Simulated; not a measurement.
**C4H3BrS: geometry optimisation in Python**

What geometry does C4H3BrS take? A script is to give a geometry optimisation; the system is C4H3BrS.

All numbers are computed with an electronic-structure code through its Python package. Level of theory: PBE0/def2-SVP.

## (1) Starting point

Bond lengths: Br1–C2 1.932 Å, C2–C3 1.353 Å, C3–C4 1.375 Å, C4–C5 1.423 Å, C2–S6 1.704 Å, C5–S6 1.704 Å, C3–H7 1.130 Å, C4–H8 1.077 Å, C5–H9 1.124 Å. Angles: Br1–C2–C3 122.3°, Br1–C2–S6 124.9°, C3–C2–S6 112.8°, C2–C3–C4 114.1°, C2–C3–H7 123.6°, C4–C3–H7 121.9°, C3–C4–C5 110.2°, C3–C4–H8 128.3°, C5–C4–H8 121.1°, C4–C5–S6 111.9°, C4–C5–H9 126.5°, S6–C5–H9 121.3°, C2–S6–C5 90.7°.

The script holds or builds the structure itself.

## (2) Script

opt_c4h3brs.py

```python
"""Geometry optimisation of C4H3BrS."""

import argparse
import itertools
import logging
import sys
import warnings

import dft as az
from ase.data import atomic_numbers, covalent_radii
import numpy as np
import pandas as pd

logging.basicConfig(stream=sys.stdout, format="%(levelname)s:%(name)s:%(message)s")
log = logging.getLogger("run")
log.setLevel(logging.INFO)

parser = argparse.ArgumentParser(description="Geometry optimisation of C4H3BrS.")
parser.add_argument("--basis-set", required=True, help="Gaussian basis set")
parser.add_argument("--functional", required=True, help="exchange-correlation functional")
args = parser.parse_args()

GEOMETRY = """
Br    1.39730   -0.20880   -2.82100
C     0.40150    0.05190   -1.18610
C     0.70140   -0.60760   -0.04390
C    -0.06700   -0.23970    1.03570
C    -1.08950    0.66090    0.62620
S    -0.92420    1.10730   -1.01030
H     1.57930   -1.31100    0.05920
H    -0.03830   -0.62830    2.03930
H    -1.87190    1.12900    1.28380
"""

warnings.simplefilter("ignore", az.DeckWarning)

molecule = az.Crystal.molecule()
for line in GEOMETRY.strip().splitlines():
    symbol, *xyz = line.split()
    molecule = molecule.atom(symbol, [float(v) for v in xyz])

model = (
    molecule.calculation()
    .basis(gaussian=args.basis_set)
    .functional(args.functional)
)
symbols = [site.symbol for site in molecule.cartesian_sites]
start = np.array([site.position_ang for site in molecule.cartesian_sites], dtype=float)
def progress(event):
    if event["event"] == "relax_step":
        row = event["data"]
        log.info(f"step {row['step']:3d}  E = {row['lagrangian_ev']:.6f} eV  largest force component {row['allowed_force_max_ev_ang']:.4f} eV/A")


r = model.relax(force_tolerance=0.005).session().plan().execute(on_event=progress).report
end = np.array(r["positions_ang"])

log.info(f"E = {r['free_energy_ev']:.6f} eV = {r['free_energy_ev'] / 27.211386246:.7f} Ha")
print("converged:", r["converged"], " doubts:", r["published_state_doubts"] or "none")

# pairs closer than 1.2 times the sum of covalent radii, before or after
radius = [covalent_radii[atomic_numbers[s]] for s in symbols]
span = lambda where, i, j: np.linalg.norm(where[i] - where[j])
bonded = [(i, j) for i, j in itertools.combinations(range(len(symbols)), 2) if min(span(start, i, j), span(end, i, j)) < 1.2 * (radius[i] + radius[j])]
log.info("pair        before    after (A)")
for i, j in bonded:
    print(f"{symbols[i]}{i}-{symbols[j]}{j}".ljust(10), f"{span(start, i, j):8.4f} {span(end, i, j):8.4f}")
for first, second in list(itertools.combinations(bonded, 2)):
    shared = set(first) & set(second)
    if shared and symbols[(j := shared.pop())] != "H":
        i, k = sorted((set(first) | set(second)) - {j})
        u, v = end[i] - end[j], end[k] - end[j]
        angle = np.degrees(np.arccos(np.clip(u @ v / np.linalg.norm(u) / np.linalg.norm(v), -1, 1)))
        log.info(f"final angle {symbols[i]}{i}-{symbols[j]}{j}-{symbols[k]}{k}: {angle:.2f} deg")

charges = r["charge_distribution"]
table = pd.DataFrame({"atom": symbols, "mulliken": charges["mulliken_charges_e"], "lowdin": charges["lowdin_charges_e"]})
print(table.round(3).to_string())
print("dipole (e A):", np.round(charges["dipole_moment_e_ang"], 4) + 0.0)
with open("c4h3brs_opt.xyz", "w") as handle:
    handle.write(f"{len(symbols)}\nrelaxed C4H3BrS\n")
    handle.writelines(f"{s:2s} {x:11.6f} {y:11.6f} {z:11.6f}\n" for s, (x, y, z) in zip(symbols, end))
```

## (3) What the engine is handed

The engine receives this input:

```yaml
crystal:
  periodic: [false, false, false]
  atoms:
    - { symbol: Br, position_ang: [1.3973, -0.2088, -2.821] }
    - { symbol: C, position_ang: [0.4015, 0.0519, -1.1861] }
    - { symbol: C, position_ang: [0.7014, -0.6076, -0.0439] }
    - { symbol: C, position_ang: [-0.067, -0.2397, 1.0357] }
    - { symbol: C, position_ang: [-1.0895, 0.6609, 0.6262] }
    - { symbol: S, position_ang: [-0.9242, 1.1073, -1.0103] }
    - { symbol: H, position_ang: [1.5793, -1.311, 0.0592] }
    - { symbol: H, position_ang: [-0.0383, -0.6283, 2.0393] }
    - { symbol: H, position_ang: [-1.8719, 1.129, 1.2838] }
basis:
  gaussian:
    orbitals: def2-SVP
hamiltonian:
  xc: pbe0
relax:
  f_tol: 0.005
```

## (4) Launch

Command:

```console
python opt_c4h3brs.py --basis-set def2-SVP --functional PBE0
```

The log of the run:

```text
INFO:run:step   1  E = -85045.974238 eV  largest force component 3.3195 eV/A
INFO:run:step   2  E = -85046.159888 eV  largest force component 1.8645 eV/A
INFO:run:step   3  E = -85046.185913 eV  largest force component 1.2762 eV/A
INFO:run:step   4  E = -85046.258086 eV  largest force component 0.2377 eV/A
INFO:run:step   5  E = -85046.259769 eV  largest force component 0.0979 eV/A
INFO:run:step   6  E = -85046.260082 eV  largest force component 0.0087 eV/A
INFO:run:step   7  E = -85046.260093 eV  largest force component 0.0017 eV/A
INFO:run:E = -85046.260117 eV = -3125.3924129 Ha
converged: True  doubts: none
INFO:run:pair        before    after (A)
Br0-C1       1.9320   1.8638
C1-C2        1.3526   1.3703
C1-S5        1.7036   1.7247
C2-C3        1.3753   1.4234
C2-H6        1.1297   1.0900
C3-C4        1.4228   1.3692
C3-H7        1.0766   1.0909
C4-S5        1.7043   1.7188
C4-H8        1.1241   1.0894
INFO:run:final angle Br0-C1-C2: 127.18 deg
INFO:run:final angle Br0-C1-S5: 120.58 deg
INFO:run:final angle C2-C1-S5: 112.24 deg
INFO:run:final angle C1-C2-C3: 111.72 deg
INFO:run:final angle C1-C2-H6: 123.32 deg
INFO:run:final angle C1-S5-C4: 91.35 deg
INFO:run:final angle C3-C2-H6: 124.97 deg
INFO:run:final angle C2-C3-C4: 112.90 deg
INFO:run:final angle C2-C3-H7: 123.77 deg
INFO:run:final angle C4-C3-H7: 123.33 deg
INFO:run:final angle C3-C4-S5: 111.79 deg
INFO:run:final angle C3-C4-H8: 128.26 deg
INFO:run:final angle S5-C4-H8: 119.95 deg
  atom  mulliken  lowdin
0   Br     0.016   0.214
1    C    -0.207  -0.441
2    C     0.035  -0.090
3    C    -0.012  -0.072
4    C    -0.125  -0.212
5    S     0.142   0.534
6    H     0.037   0.027
7    H     0.040   0.027
8    H     0.075   0.013
dipole (e A): [-0.0745 -0.0312  0.2824]
```

It took 67 s on 1 thread of Arm Neoverse V1, shared host; peak memory 0.44 GiB.

It wrote c4h3brs_opt.xyz:

```xyz
9
relaxed C4H3BrS
Br    1.312834   -0.150499   -2.831711
C     0.446894    0.024567   -1.190601
C     0.756764   -0.613991   -0.018415
C    -0.122209   -0.236099    1.035490
C    -1.068448    0.671366    0.640644
S    -0.905544    1.081234   -1.020563
H     1.579548   -1.322342    0.078088
H    -0.052892   -0.625930    2.052036
H    -1.858346    1.125394    1.237931
```

## (5) Size and end state of the run

From the engine's report, whether the script printed it or not:

| item | value |
| --- | --- |
| SCF cycles in all | 73 |
| orbitals | 121 |
| total energy (eV) | -85046.26012 |

## (6) Path of the relaxation

Step by step:

| step | E - E(step 1) (eV) | largest force component (eV/Å) |
| --- | --- | --- |
| 1 | 0.0000 | 3.3195 |
| 2 | -0.1856 | 1.8645 |
| 3 | -0.2117 | 1.2762 |
| 4 | -0.2838 | 0.2377 |
| 5 | -0.2855 | 0.0979 |
| 6 | -0.2858 | 0.0087 |
| 7 | -0.2859 | 0.0017 |

Step 1 is the start.

Before: Bond lengths: Br1–C2 1.932 Å, C2–C3 1.353 Å, C3–C4 1.375 Å, C4–C5 1.423 Å, C2–S6 1.704 Å, C5–S6 1.704 Å, C3–H7 1.130 Å, C4–H8 1.077 Å, C5–H9 1.124 Å. Angles: Br1–C2–C3 122.3°, Br1–C2–S6 124.9°, C3–C2–S6 112.8°, C2–C3–C4 114.1°, C2–C3–H7 123.6°, C4–C3–H7 121.9°, C3–C4–C5 110.2°, C3–C4–H8 128.3°, C5–C4–H8 121.1°, C4–C5–S6 111.9°, C4–C5–H9 126.5°, S6–C5–H9 121.3°, C2–S6–C5 90.7°.

After: Bond lengths: Br1–C2 1.864 Å, C2–C3 1.370 Å, C3–C4 1.423 Å, C4–C5 1.369 Å, C2–S6 1.725 Å, C5–S6 1.719 Å, C3–H7 1.090 Å, C4–H8 1.091 Å, C5–H9 1.089 Å. Angles: Br1–C2–C3 127.2°, Br1–C2–S6 120.6°, C3–C2–S6 112.2°, C2–C3–C4 111.7°, C2–C3–H7 123.3°, C4–C3–H7 125.0°, C3–C4–C5 112.9°, C3–C4–H8 123.8°, C5–C4–H8 123.3°, C4–C5–S6 111.8°, C4–C5–H9 128.3°, S6–C5–H9 119.9°, C2–S6–C5 91.3°.

## (7) Results

| quantity | value |
| --- | --- |
| total energy | -85046.2601 eV |
| dipole moment | 1.41 D |
| moves of the relaxation | 6 |
| energy gained | 0.286 eV |
| last largest force component | 0.0017 eV/Å |

**Reading.** After 6 moves the largest shift is 0.103 Å, of atom 1 (Br). Caveats:
- The end point is the stationary point reached from this start; no frequency run checks that it is a minimum, and the basis set is modest.
- The Löwdin charges here are taken after orthogonalising the functions within each atom; they differ from plain Löwdin charges, and their signs can be unphysical.
